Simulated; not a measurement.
# Li3Si5P: a trial structure relaxed, part 2 of 4

The task: take a trial cell of Li3Si5P to zero force and stress.

DFT PBE, scalar-relativistic, plane waves, PAW. The steps go on from the part before.

### Step 3. A loose first relaxation

The input, input.yaml:

```yaml
crystal:
  lattice:
    - [5.7696454, 0.0, 0.0]
    - [-2.8848227, 4.99665949, 0.0]
    - [0.0, 0.0, 10.12396315]
  atoms:
    - { symbol: Li, position: [0.33333333, 0.66666667, 0.0] }
    - { symbol: Li, position: [0.66666667, 0.33333333, 0.0] }
    - { symbol: Li, position: [0.0, 0.0, 0.5] }
    - { symbol: Si, position: [0.5, 0.0, 0.0] }
    - { symbol: Si, position: [0.0, 0.5, 0.0] }
    - { symbol: Si, position: [0.5, 0.5, 0.0] }
    - { symbol: Si, position: [0.33333333, 0.66666667, 0.5] }
    - { symbol: Si, position: [0.66666667, 0.33333333, 0.5] }
    - { symbol: P, position: [0.0, 0.0, 0.0] }
basis:
  ecutwfc: 420
kpoints:
  mp_grid: { grid: [3, 3, 2] }
hamiltonian:
  xc: pbe
scf:
  occupations: { method: gaussian, width: 0.1 }
  lower_state_search: "off"
output:
  forces: true
  stress: true
  eigenvalues: true
relax:
  adjacent_minimum: "off"
  f_tol: 0.04
  max_steps: 70
  cell: { stress_tol: 0.4 }
```

Run with:

```
$ dft run input.yaml --threads 1 --pin off --max-ram 2048MiB --backend cpu --events-out ev --progress --plain --runs-dir out
```

Log:

```text
Warning: RAYON_NUM_THREADS=1 ignored (pool sized by the plan → 1); use --threads N
Engine: dft, aarch64-unknown-linux-gnu
[... 5 set-up lines as earlier in the session ...]
  parameter kappa = 0.804
  parameter beta = 0.06672455060314922
  exchange = pbe_x(kappa = kappa, mu = beta*pi^2/3)
  correlation = pbe_c(beta = beta)
Crystal: 9 atoms, lattice volume = 291.863 Å³
Basis set: ecut = 420 eV, 5769 PW (Γ), exchange–correlation on 80×80×144 points (8 copies of the dense FFT grid, shifted against one another)
Bands: 26, of which v1, the nominal top of the filled ones, is band 17 counted from 1 (16 counted from 0)
[... 1 set-up line as earlier in the session ...]
Space group: P6/mmm (ITA 191), of the structure as read, at distance tolerance 6.6e-5 Å
k-points: 6 of 18
Non-local potential: Li, projectors of the file, l = 0: 3, l = 1: 2, l = 2: 1
Non-local potential: Si, projectors of the file, l = 0: 2, l = 1: 2, l = 2: 2
Non-local potential: P, projectors of the file, l = 0: 2, l = 1: 2, l = 2: 2
PAW form: soft (Blöchl's): semilocal exchange-correlation on the pseudo side does not see the compensation charge
PAW one-centre angular grid: Li, 110 points (default); XC on 64 Gauss nodes
PAW one-centre angular grid: Si, 110 points (default); XC on 64 Gauss nodes
PAW one-centre angular grid: P, 110 points (default); XC on 64 Gauss nodes
Initial density: superposition of atomic densities (neutral atoms: chi_scale 0, normalization atom), corrected by the library's trained network
Initial wavefunctions: pseudopotential atomic-orbital guess
Functional: x = pbe(κ = 0.804, μ = 0.2195149727645171), c = pbe(β = 0.06672455060314922)
SCF iter   1: F=—  HF=-4523.321676 eV  |F-HF|=—  |Δ(HF+E_count)|=         —  Δρ=1.08e-2  dr2=1.78e0  ethr=1.77e-3  ⟨swp⟩=9.2  Hψ=985  notcnv=0
preconditioner: auto → LDOS  [insulator: Δε(μ)=0.498 eV  Ē_g=5.641 eV  σ=0.100 eV  W_gap=0.55  n_scr=36 (ndim 8)  ℏωp=11.5 eV  f_vac=0.137  D(μ)=18.70/eV (n_scr^D=208)  ε∞_Penn≈5.2  β→1.0]
SCF iter   2: F=—  HF=-4523.224011 eV  |F-HF|=—  |Δ(HF+E_count)|=   9.77e-2  Δρ=7.76e-3  dr2=3.43e-1  ethr=1.77e-3  ⟨swp⟩=2.0  Hψ=329  notcnv=0  defer=8
SCF iter   3: F=—  HF=-4523.620024 eV  |F-HF|=—  |Δ(HF+E_count)|=   3.96e-1  Δρ=1.63e-2  dr2=8.30e0  ethr=1.01e-3  ⟨swp⟩=3.0  Hψ=255  notcnv=0  defer=8  recentre
SCF iter   4: F=—  HF=-4523.182715 eV  |F-HF|=—  |Δ(HF+E_count)|=   4.37e-1  Δρ=3.72e-3  dr2=1.79e-1  ethr=1.01e-3  ⟨swp⟩=2.2  Hψ=225  notcnv=0  defer=11
SCF iter   5: F=—  HF=-4523.205447 eV  |F-HF|=—  |Δ(HF+E_count)|=   2.27e-2  Δρ=5.92e-3  dr2=1.11e0  ethr=5.27e-4  ⟨swp⟩=1.3  Hψ=195  notcnv=0  defer=11  recentre
SCF iter   6: F=—  HF=-4523.164527 eV  |F-HF|=—  |Δ(HF+E_count)|=   4.09e-2  Δρ=7.70e-4  dr2=3.78e-3  ethr=5.27e-4  ⟨swp⟩=1.0  Hψ=164  notcnv=0  defer=11
SCF iter   7: F=—  HF=-4523.164465 eV  |F-HF|=—  |Δ(HF+E_count)|=   6.22e-5  Δρ=6.72e-4  dr2=6.93e-3  ethr=1.11e-5  ⟨swp⟩=2.2  Hψ=234  notcnv=0  defer=10
SCF iter   8: F=—  HF=-4523.164099 eV  |F-HF|=—  |Δ(HF+E_count)|=   3.65e-4  Δρ=1.33e-4  dr2=6.64e-5  ethr=1.11e-5  ⟨swp⟩=1.0  Hψ=145  notcnv=0  defer=10
SCF iter   9: F=—  HF=-4523.164204 eV  |F-HF|=—  |Δ(HF+E_count)|=   1.04e-4  Δρ=1.21e-4  dr2=2.67e-4  ethr=1.95e-7  ⟨swp⟩=2.5  Hψ=242  notcnv=0  defer=10
SCF iter  10: F=—  HF=-4523.164193 eV  |F-HF|=—  |Δ(HF+E_count)|=   1.06e-5  Δρ=5.36e-5  dr2=1.32e-5  ethr=1.95e-7  ⟨swp⟩=1.0  Hψ=145  notcnv=0  defer=10
SCF iter  11: F=—  HF=-4523.164199 eV  |F-HF|=—  |Δ(HF+E_count)|=   5.38e-6  Δρ=6.29e-5  dr2=1.33e-4  ethr=3.88e-8  ⟨swp⟩=2.3  Hψ=201  notcnv=0  defer=10  recentre
SCF iter  12: F=—  HF=-4523.164193 eV  |F-HF|=—  |Δ(HF+E_count)|=   5.61e-6  Δρ=4.48e-6  dr2=4.76e-7  ethr=3.88e-8  ⟨swp⟩=1.2  Hψ=146  notcnv=0  defer=10
SCF iter  13: F=-4523.164193 eV  HF=-4523.164193 eV  |F-HF|=2.66e-8  |Δ(HF+E_count)|=   1.30e-8  Δρ=1.51e-6  dr2=3.18e-8  ethr=2.94e-10  ⟨swp⟩=11.5  Hψ=897  notcnv=0
SCF 1 converged in 13 iterations: F = -4523.164193 eV  dr2 = 3.18e-8
relax step   1: F+E_penalty+E_count = -4523.16419298 eV  Δ(F+E_penalty+E_count) = +0.000e0 eV  max|allowed force component| = 2.222e-16 eV/Å  Δτ_max = 0.0000 Å  P = +9.396 GPa  Ω = 291.863 Å³  (13 SCF iters, dr2 threshold 1.00e-7 eV, accepted)
Crystal: 9 atoms, lattice volume = 307.121 Å³
Basis set: ecut = 420 eV, 5997 PW (Γ), exchange–correlation on 80×80×144 points (8 copies of the dense FFT grid, shifted against one another)
Initial density: handed on by an earlier stage of this run
Initial wavefunctions: those handed on with the density
SCF iter   1: F=—  HF=-4525.010639 eV  |F-HF|=—  |Δ(HF+E_count)|=         —  Δρ=1.05e-2  dr2=1.49e0  ethr=3.10e-3  ⟨swp⟩=10.5  Hψ=777  notcnv=0
preconditioner: auto → LDOS  [metal: Δε(μ)=0.065 eV  Ē_g=5.385 eV  σ=0.100 eV  W_gap=0.32  n_scr=34 (ndim 8)  ℏωp=11.2 eV  f_vac=0.072  D(μ)=13.15/eV (n_scr^D=110)  β→1.0]
SCF iter   2: F=—  HF=-4524.898440 eV  |F-HF|=—  |Δ(HF+E_count)|=   1.12e-1  Δρ=5.36e-3  dr2=3.13e-1  ethr=3.10e-3  ⟨swp⟩=1.0  Hψ=204  notcnv=0  defer=1
SCF iter   3: F=—  HF=-4524.872800 eV  |F-HF|=—  |Δ(HF+E_count)|=   2.56e-2  Δρ=2.98e-3  dr2=9.65e-2  ethr=9.21e-4  ⟨swp⟩=1.7  Hψ=151  notcnv=0  defer=7
SCF iter   4: F=—  HF=-4524.864104 eV  |F-HF|=—  |Δ(HF+E_count)|=   8.70e-3  Δρ=5.67e-4  dr2=2.77e-3  ethr=2.84e-4  ⟨swp⟩=1.7  Hψ=154  notcnv=0  defer=7
SCF iter   5: F=—  HF=-4524.864119 eV  |F-HF|=—  |Δ(HF+E_count)|=   1.50e-5  Δρ=2.52e-4  dr2=2.23e-4  ethr=8.14e-6  ⟨swp⟩=2.0  Hψ=197  notcnv=0  defer=7
SCF iter   6: F=—  HF=-4524.864198 eV  |F-HF|=—  |Δ(HF+E_count)|=   7.97e-5  Δρ=1.53e-4  dr2=5.57e-5  ethr=6.57e-7  ⟨swp⟩=2.0  Hψ=182  notcnv=0  defer=10
SCF iter   7: F=—  HF=-4524.864204 eV  |F-HF|=—  |Δ(HF+E_count)|=   5.39e-6  Δρ=7.93e-5  dr2=2.15e-5  ethr=1.64e-7  ⟨swp⟩=2.3  Hψ=198  notcnv=0  defer=10
SCF iter   8: F=—  HF=-4524.864204 eV  |F-HF|=—  |Δ(HF+E_count)|=   2.53e-8  Δρ=2.43e-5  dr2=1.73e-6  ethr=6.32e-8  ⟨swp⟩=2.7  Hψ=233  notcnv=0  defer=10
SCF iter   9: F=-4524.864204 eV  HF=-4524.864204 eV  |F-HF|=1.87e-7  |Δ(HF+E_count)|=   8.42e-8  Δρ=5.41e-6  dr2=2.52e-7  ethr=2.65e-9  ⟨swp⟩=11.5  Hψ=759  notcnv=0
the search or the solves at the SCF's close seem to have found levels that the self-consistency loop had missed (the run counts 1). By its estimate they hold under 1e-12 electrons; where the run keeps them, the occupations were computed again with them
SCF 2 converged in 9 iterations: F = -4524.864204 eV  dr2 = 2.52e-7
relax step   2: F+E_penalty+E_count = -4524.86420363 eV  Δ(F+E_penalty+E_count) = -1.700e0 eV  max|allowed force component| = 2.553e-16 eV/Å  Δτ_max = 0.0000 Å  P = +6.660 GPa  Ω = 307.121 Å³  energy of the carried Pulay correction = -8.756e-4 eV  (9 SCF iters, dr2 threshold 9.00e-7 eV, accepted)
Crystal: 9 atoms, lattice volume = 332.085 Å³
Basis set: ecut = 420 eV, 6537 PW (Γ), exchange–correlation on 80×80×144 points (8 copies of the dense FFT grid, shifted against one another)
SCF iter   1: F=—  HF=-4526.560790 eV  |F-HF|=—  |Δ(HF+E_count)|=         —  Δρ=1.07e-2  dr2=1.52e0  ethr=3.10e-3  ⟨swp⟩=12.0  Hψ=853  notcnv=0
preconditioner: auto → LDOS  [metal: Δε(μ)=0.077 eV  Ē_g=5.049 eV  σ=0.100 eV  W_gap=0.37  n_scr=34 (ndim 8)  ℏωp=10.8 eV  f_vac=0.065  D(μ)=11.87/eV (n_scr^D=96)  β→1.0]
SCF iter   2: F=—  HF=-4526.417282 eV  |F-HF|=—  |Δ(HF+E_count)|=   1.44e-1  Δρ=5.37e-3  dr2=2.62e-1  ethr=3.10e-3  ⟨swp⟩=1.0  Hψ=204  notcnv=0
SCF iter   3: F=—  HF=-4526.401685 eV  |F-HF|=—  |Δ(HF+E_count)|=   1.56e-2  Δρ=3.92e-3  dr2=1.91e-1  ethr=7.70e-4  ⟨swp⟩=2.0  Hψ=160  notcnv=0  defer=4
SCF iter   4: F=—  HF=-4526.383326 eV  |F-HF|=—  |Δ(HF+E_count)|=   1.84e-2  Δρ=8.25e-4  dr2=7.29e-3  ethr=5.62e-4  ⟨swp⟩=1.7  Hψ=152  notcnv=0  defer=4
SCF iter   5: F=—  HF=-4526.383781 eV  |F-HF|=—  |Δ(HF+E_count)|=   4.54e-4  Δρ=3.84e-4  dr2=1.16e-3  ethr=2.14e-5  ⟨swp⟩=2.0  Hψ=197  notcnv=0  defer=4
SCF iter   6: F=—  HF=-4526.383738 eV  |F-HF|=—  |Δ(HF+E_count)|=   4.28e-5  Δρ=1.64e-4  dr2=7.07e-5  ethr=3.41e-6  ⟨swp⟩=1.8  Hψ=218  notcnv=0  defer=4
SCF iter   7: F=—  HF=-4526.383740 eV  |F-HF|=—  |Δ(HF+E_count)|=   2.08e-6  Δρ=1.08e-4  dr2=4.68e-5  ethr=2.08e-7  ⟨swp⟩=2.0  Hψ=230  notcnv=0  defer=8
SCF iter   8: F=—  HF=-4526.383739 eV  |F-HF|=—  |Δ(HF+E_count)|=   1.22e-6  Δρ=3.95e-5  dr2=4.87e-6  ethr=1.38e-7  ⟨swp⟩=2.3  Hψ=250  notcnv=0  defer=8
SCF iter   9: F=-4526.383739 eV  HF=-4526.383739 eV  |F-HF|=1.12e-7  |Δ(HF+E_count)|=   1.63e-7  Δρ=8.38e-6  dr2=3.82e-7  ethr=2.65e-9  ⟨swp⟩=10.3  Hψ=785  notcnv=0
SCF 3 converged in 9 iterations: F = -4526.383739 eV  dr2 = 3.82e-7
relax step   3: F+E_penalty+E_count = -4526.38373868 eV  Δ(F+E_penalty+E_count) = -1.520e0 eV  max|allowed force component| = 9.167e-16 eV/Å  Δτ_max = 0.0000 Å  P = +3.745 GPa  Ω = 332.085 Å³  energy of the carried Pulay correction = -2.171e-3 eV  (9 SCF iters, dr2 threshold 9.00e-7 eV, accepted)
[... from here on, the SCF cycles and remarks between the steps are left out ...]
relax step   4: F+E_penalty+E_count = -4527.36156676 eV  Δ(F+E_penalty+E_count) = -9.778e-1 eV  max|allowed force component| = 9.509e-17 eV/Å  Δτ_max = 0.0000 Å  P = +1.621 GPa  Ω = 351.342 Å³  energy of the carried Pulay correction = -3.164e-3 eV  (9 SCF iters, dr2 threshold 9.00e-7 eV, accepted)
relax step   5: F+E_penalty+E_count = -4527.98051370 eV  Δ(F+E_penalty+E_count) = -6.189e-1 eV  max|allowed force component| = 2.899e-16 eV/Å  Δτ_max = 0.0000 Å  P = +0.375 GPa  Ω = 354.232 Å³  energy of the carried Pulay correction = -3.437e-3 eV  (8 SCF iters, dr2 threshold 9.00e-7 eV, accepted)
relax step   6: F+E_penalty+E_count = -4528.51136676 eV  Δ(F+E_penalty+E_count) = -5.309e-1 eV  max|allowed force component| = 2.758e-16 eV/Å  Δτ_max = 0.0000 Å  P = -0.310 GPa  Ω = 346.309 Å³  energy of the carried Pulay correction = -3.210e-3 eV  (8 SCF iters, dr2 threshold 9.00e-7 eV, accepted)
relax step   7: F+E_penalty+E_count = -4529.16943170 eV  Δ(F+E_penalty+E_count) = -6.581e-1 eV  max|allowed force component| = 5.185e-16 eV/Å  Δτ_max = 0.0000 Å  P = -0.887 GPa  Ω = 334.131 Å³  energy of the carried Pulay correction = -2.767e-3 eV  (8 SCF iters, dr2 threshold 9.00e-7 eV, accepted)
relax step   8: F+E_penalty+E_count = -4529.98210331 eV  Δ(F+E_penalty+E_count) = -8.127e-1 eV  max|allowed force component| = 1.461e-16 eV/Å  Δτ_max = 0.0000 Å  P = -1.366 GPa  Ω = 319.305 Å³  energy of the carried Pulay correction = -2.167e-3 eV  (8 SCF iters, dr2 threshold 9.00e-7 eV, accepted)
relax step   9: F+E_penalty+E_count = -4530.97341759 eV  Δ(F+E_penalty+E_count) = -9.913e-1 eV  max|allowed force component| = 8.121e-17 eV/Å  Δτ_max = 0.0000 Å  P = -1.775 GPa  Ω = 302.702 Å³  energy of the carried Pulay correction = -1.435e-3 eV  (7 SCF iters, dr2 threshold 9.00e-7 eV, accepted)
relax step  10: F+E_penalty+E_count = -4532.19815173 eV  Δ(F+E_penalty+E_count) = -1.225e0 eV  max|allowed force component| = 9.608e-17 eV/Å  Δτ_max = 0.0000 Å  P = -2.215 GPa  Ω = 284.899 Å³  energy of the carried Pulay correction = -5.878e-4 eV  (8 SCF iters, dr2 threshold 9.00e-7 eV, accepted)
relax step  11: F+E_penalty+E_count = -4533.80757904 eV  Δ(F+E_penalty+E_count) = -1.609e0 eV  max|allowed force component| = 2.107e-17 eV/Å  Δτ_max = 0.0000 Å  P = -2.765 GPa  Ω = 266.208 Å³  energy of the carried Pulay correction = +3.735e-4 eV  (8 SCF iters, dr2 threshold 9.00e-7 eV, accepted)
relax step  12: F+E_penalty+E_count = -4535.69335203 eV  Δ(F+E_penalty+E_count) = -1.886e0 eV  max|allowed force component| = 5.885e-17 eV/Å  Δτ_max = 0.0000 Å  P = -2.978 GPa  Ω = 246.567 Å³  energy of the carried Pulay correction = +1.469e-3 eV  (9 SCF iters, dr2 threshold 9.00e-7 eV, accepted)
relax step  13: F+E_penalty+E_count = -4537.52627009 eV  Δ(F+E_penalty+E_count) = -1.833e0 eV  max|allowed force component| = 4.061e-17 eV/Å  Δτ_max = 0.0000 Å  P = -2.478 GPa  Ω = 226.814 Å³  energy of the carried Pulay correction = +2.666e-3 eV  (7 SCF iters, dr2 threshold 9.00e-7 eV, accepted)
relax step  14: F+E_penalty+E_count = -4538.61658455 eV  Δ(F+E_penalty+E_count) = -1.090e0 eV  max|allowed force component| = 7.401e-17 eV/Å  Δτ_max = 0.0000 Å  P = -0.103 GPa  Ω = 205.668 Å³  energy of the carried Pulay correction = +4.071e-3 eV  (7 SCF iters, dr2 threshold 9.00e-7 eV, accepted)
relax step  15: F+E_penalty+E_count = -4538.65050689 eV  Δ(F+E_penalty+E_count) = -3.392e-2 eV  max|allowed force component| = 4.112e-17 eV/Å  Δτ_max = 0.0000 Å  P = +0.097 GPa  Ω = 206.174 Å³  energy of the carried Pulay correction = +3.988e-3 eV  (6 SCF iters, dr2 threshold 9.00e-7 eV, accepted)
relax step  16: F+E_penalty+E_count = -4538.65691310 eV  Δ(F+E_penalty+E_count) = -6.406e-3 eV  max|allowed force component| = 3.540e-17 eV/Å  Δτ_max = 0.0000 Å  P = -0.055 GPa  Ω = 206.651 Å³  energy of the carried Pulay correction = +3.965e-3 eV  (6 SCF iters, dr2 threshold 9.00e-7 eV, accepted)
relax step  17: F+E_penalty+E_count = -4538.76173338 eV  Δ(F+E_penalty+E_count) = -1.048e-1 eV  max|allowed force component| = 3.643e-17 eV/Å  Δτ_max = 0.0000 Å  P = +0.347 GPa  Ω = 206.651 Å³  stress off target by 5.64e-1 GPa  SCF on the basis re-selected at this cell (its energy is not comparable with the rows above)  (6 SCF iters)
relax step  18: F+E_penalty+E_count = -4538.76342650 eV  Δ(F+E_penalty+E_count) = -1.693e-3 eV  max|allowed force component| = 6.015e-17 eV/Å  Δτ_max = 0.0000 Å  P = -0.355 GPa  Ω = 212.574 Å³  energy of the carried Pulay correction = -3.174e-4 eV  (6 SCF iters, dr2 threshold 7.96e-7 eV, accepted)
iter 1 solved again at ethr=5.33e-7 eV; its pass at ethr=3.10e-3 eV (dr2=1.81e-4 eV) is discarded
SCF iter   1: F=—  HF=-4538.763543 eV  |F-HF|=—  |Δ(HF+E_count)|=         —  Δρ=4.37e-5  dr2=1.95e-7  ethr=5.33e-7  ⟨swp⟩=3.2  Hψ=1267  notcnv=0
eigensolver tolerance schedule: the retry pair's looser diagonalisation over-reported the residual by 928.75 of it (diagonalisation noise at 0.19 of the residual, at the tolerance the schedule requests for it); recorded, not acted on — ethr = c·dr2/N_el stays at c = 1.0e-1
preconditioner: auto → Kerker (q_TF=auto, 2.010 Å⁻¹)  [metal: Δε(μ)=0.015 eV  Ē_g=5.876 eV  σ=0.100 eV  W_gap=0.09  n_scr=32 (ndim 8)  ℏωp=13.5 eV  f_vac=0.000  D(μ)=10.19/eV (n_scr^D=100)]
SCF iter   2: F=—  HF=-4538.763799 eV  |F-HF|=—  |Δ(HF+E_count)|=   2.56e-4  Δρ=2.22e-5  dr2=1.09e-7  ethr=5.74e-10  ⟨swp⟩=2.7  Hψ=282  notcnv=0
SCF iter   3: F=—  HF=-4538.763826 eV  |F-HF|=—  |Δ(HF+E_count)|=   2.71e-5  Δρ=2.46e-6  dr2=2.34e-8  ethr=3.20e-10  ⟨swp⟩=2.8  Hψ=266  notcnv=0
iter 4 did not close the SCF: its close was put off for the readings that it lacked (scf_convergence_deferred on its scf_iter line)
SCF iter   4: F=-4538.763826 eV  HF=-4538.763826 eV  |F-HF|=5.26e-8  |Δ(HF+E_count)|=   1.03e-7  Δρ=1.25e-6  dr2=4.59e-9  ethr=6.88e-11  ⟨swp⟩=2.2  Hψ=204  notcnv=0
iter 5 did not close the SCF: its close was put off for the readings that it lacked (scf_convergence_deferred on its scf_iter line)
SCF iter   5: F=-4538.763826 eV  HF=-4538.763826 eV  |F-HF|=1.36e-10  |Δ(HF+E_count)|=   5.36e-8  Δρ=1.94e-7  dr2=1.13e-10  ethr=1.35e-11  ⟨swp⟩=2.0  Hψ=246  notcnv=0
SCF iter   6: F=-4538.763826 eV  HF=-4538.763826 eV  |F-HF|=1.18e-11  |Δ(HF+E_count)|=  1.55e-10  Δρ=7.80e-8  dr2=1.46e-11  ethr=1.00e-12  ⟨swp⟩=4.5  Hψ=630  notcnv=0
SCF 19 converged in 6 iterations: F = -4538.763826 eV  dr2 = 1.46e-11
relax step  19: F+E_penalty+E_count = -4538.76382604 eV  Δ(F+E_penalty+E_count) = -3.995e-4 eV  max|allowed force component| = 7.403e-17 eV/Å  Δτ_max = 0.0000 Å  P = -0.351 GPa  Ω = 212.574 Å³  stress off target by 3.61e-1 GPa  SCF on the basis re-selected at this cell (its energy is not comparable with the rows above)  (6 SCF iters)
basis re-selected at this cell: Δ(F+E_penalty+E_count) = -3.995e-4 eV, ΔP = +0.004 GPa vs the last step (what re-selecting the basis moved, of the pressure what is left beyond the Pulay correction that the steps carried, after the strain that the cell walked since its last selection, with what the two solves' SCF thresholds leave and, on support functions, any second-order correction that the steps lacked; it is no measure of the basis error at this ecutwfc). This SCF's stress stands 3.61e-1 GPa from its target on what of the cell is left free (relax.cell.stress_tol is 4.00e-1 GPa) and its largest allowed force component is 7.40e-17 eV/Å (relax.f_tol is 4.00e-2 eV/Å): within both
SCF converged after 6 iterations
Free energy (F): -4538.763826 eV
Harris-Foulkes:  -4538.763826 eV  (|F-HF|=1.18e-11)
Internal energy: -4538.712865 eV  (E = F + TS)
E sigma→0 (E₀):  -4538.738346 eV
Entropy (-TS):   -0.050961 eV (-5.662 meV/atom)
Fermi energy:    2.542701 eV
--- Per-component energies (eV) ---
  E_band       = -286.824472
  E_kinetic    = 316.680869
  E_local      = -783.947668  (includes V_loc(G=0)·N_el)
  E_nonlocal   = 66.528661
  E_hartree    = 244.282524
  E_xc         = -359.035328
  E_vxc        = -321.068245  (∫ρ·V_xc dr)
  E_paw        = -3191.860767  (= ΣΔE_a)
  E_vpaw       = -53.583277  (= ΣTr[D̂ρ^β])
  E_aug_tail   = 0.000087  (compensation charges beyond the density's cutoff)
  E_ewald      = -831.361243
  E_smearing   = -0.050961  (= −TS)
  E_closure    = -0.000000  (closes the sum)
  Σ components = -4538.763826   (vs F -4538.763826, Δ=0.00e0)
--- Forces (eV/Å), atoms counted from 1 ---
  atom   1  Li    -0.00000000    -0.00000000     0.00000000
  atom   2  Li     0.00000000     0.00000000     0.00000000
  atom   3  Li    -0.00000000    -0.00000000     0.00000000
  atom   4  Si     0.00000000     0.00000000     0.00000000
  atom   5  Si    -0.00000000    -0.00000000     0.00000000
  atom   6  Si     0.00000000     0.00000000     0.00000000
  atom   7  Si    -0.00000000     0.00000000     0.00000000
  atom   8  Si    -0.00000000    -0.00000000     0.00000000
  atom   9  P     -0.00000000     0.00000000     0.00000000
  max |Σ_I F_I| component: 5.49e-18 eV/Å
--- Stress (GPa, compression-positive) ---
       -0.361124      -0.000000       0.000000
        0.000000      -0.361124       0.000000
        0.000000       0.000000      -0.331296
  P = ⅓ Tr σ = -0.3512 GPa (-3.512 kbar)
--- Band table (eV; the first three rows and the last of 6) ---
  k-point 0: bands = ["-42.1609", "-42.1310", "-42.1300", "-6.5889", "-5.3927", "-4.3752", "-4.2739", "-4.2739", "-1.0443", "-0.2286", "-0.2286", "-0.0721", "1.4223", "2.0141", "2.2871", "2.2871", "3.4383", "3.4640", "3.4640", "3.8729", "3.8729", "4.7808", "4.9992", "4.9992", "6.1503", "6.1503"]
  k-point 1: bands = ["-42.1607", "-42.1306", "-42.1296", "-5.8553", "-4.9897", "-4.6143", "-4.0937", "-3.7448", "-3.7448", "-0.6420", "0.1442", "0.1442", "0.6174", "0.6174", "1.7978", "2.7900", "2.7900", "2.9842", "2.9842", "4.7720", "5.0285", "5.0526", "5.2831", "5.2831", "6.9086", "6.9086"]
  k-point 2: bands = ["-42.1609", "-42.1308", "-42.1302", "-6.3255", "-5.5965", "-5.2712", "-4.3145", "-3.1186", "-1.6317", "0.1428", "0.3238", "0.6656", "0.9186", "1.7259", "1.9736", "2.1424", "2.5357", "3.4406", "3.6342", "3.6790", "4.2545", "4.2837", "4.7958", "4.8432", "5.9459", "6.3394"]
  k-point 5: bands = ["-42.1607", "-42.1301", "-42.1301", "-5.7056", "-4.6019", "-4.6019", "-4.4574", "-4.4574", "-3.7059", "-0.0581", "0.5205", "0.5205", "1.3245", "1.3245", "1.9285", "2.1716", "2.4376", "2.4376", "2.7401", "3.4022", "4.0633", "4.0633", "6.1761", "6.1761", "6.2191", "6.7971"]
--- Relaxed structure (17 steps of the walk, 17 accepted, 2 SCFs on fresh bases) ---
  F+E_penalty+E_count = -4538.76382604 eV   max|allowed force component| = 7.403e-17 eV/Å   (the final SCF, on the basis selected at the relaxed cell)
  cell:  # Å, volume = 212.5735 Å³
    - [7.433002648713185, -1.4518281870875067e-33, 0.0]
    - [-3.7165013243565923, 6.437169120182639, 0.0]
    - [0.0, 0.0, 4.442730988335172]
  atoms:
    - { symbol: Li, position: [0.3333333333333333, 0.6666666666666666, 0.0] }
    - { symbol: Li, position: [0.6666666666666667, 0.3333333333333333, 0.0] }
    - { symbol: Li, position: [-2.1767378785177902e-33, -8.66534100993589e-34, 0.5] }
    - { symbol: Si, position: [0.5000000000000001, 8.442729541445461e-35, 0.0] }
    - { symbol: Si, position: [0.0, 0.5000000000000001, 0.0] }
    - { symbol: Si, position: [0.5000000000000001, 0.5000000000000001, 0.0] }
    - { symbol: Si, position: [0.3333333333333333, 0.6666666666666666, 0.5] }
    - { symbol: Si, position: [0.6666666666666667, 0.3333333333333333, 0.5] }
    - { symbol: P, position: [-1.1572056708646126e-33, -1.1481889118782175e-33, 0.0] }
```

Wall time 79 s (1 thread of Arm Neoverse V1, shared host); peak memory 0.46 GiB.

Step by step:

```csv
step,energy from step 1 (eV/cell),largest force component (eV/Å),pressure (GPa),volume (Å³)
1,0.0000,0.0000,9.40,291.86
2,-1.7000,0.0000,6.66,307.12
3,-3.2195,0.0000,3.75,332.09
4,-4.1974,0.0000,1.62,351.34
5,-4.8163,0.0000,0.38,354.23
6,-5.3472,0.0000,-0.31,346.31
7,-6.0052,0.0000,-0.89,334.13
8,-6.8179,0.0000,-1.37,319.31
9,-7.8092,0.0000,-1.77,302.70
10,-9.0340,0.0000,-2.21,284.90
11,-10.6434,0.0000,-2.77,266.21
12,-12.5292,0.0000,-2.98,246.57
13,-14.3621,0.0000,-2.48,226.81
14,-15.4524,0.0000,-0.10,205.67
15,-15.4863,0.0000,0.10,206.17
16,-15.4927,0.0000,-0.05,206.65
17,-15.5975,0.0000,0.35,206.65
18,-15.5992,0.0000,-0.35,212.57
19,-15.5996,0.0000,-0.35,212.57
```

Step 1 is the start. Steps 17, 19 each repeat the geometry before them on a plane-wave basis chosen anew, so the energy can jump there without any move.

|  | before | after | change |
| --- | --- | --- | --- |
| a (Å) | 5.770 | 7.433 | +28.8 % |
| b (Å) | 5.770 | 7.433 | +28.8 % |
| c (Å) | 10.124 | 4.443 | -56.1 % |
| volume (Å³/atom) | 32.43 | 23.62 | -27.2 % |
| shortest distance (Å) | 1.666 | 2.146 | +28.8 % |
| space group (0.01 Å) | P6/mmm | P6/mmm | same |

The run keeps the 24 symmetry operations of the start, so it could not have lowered the symmetry.

(Part 2 of 4 ends here.)
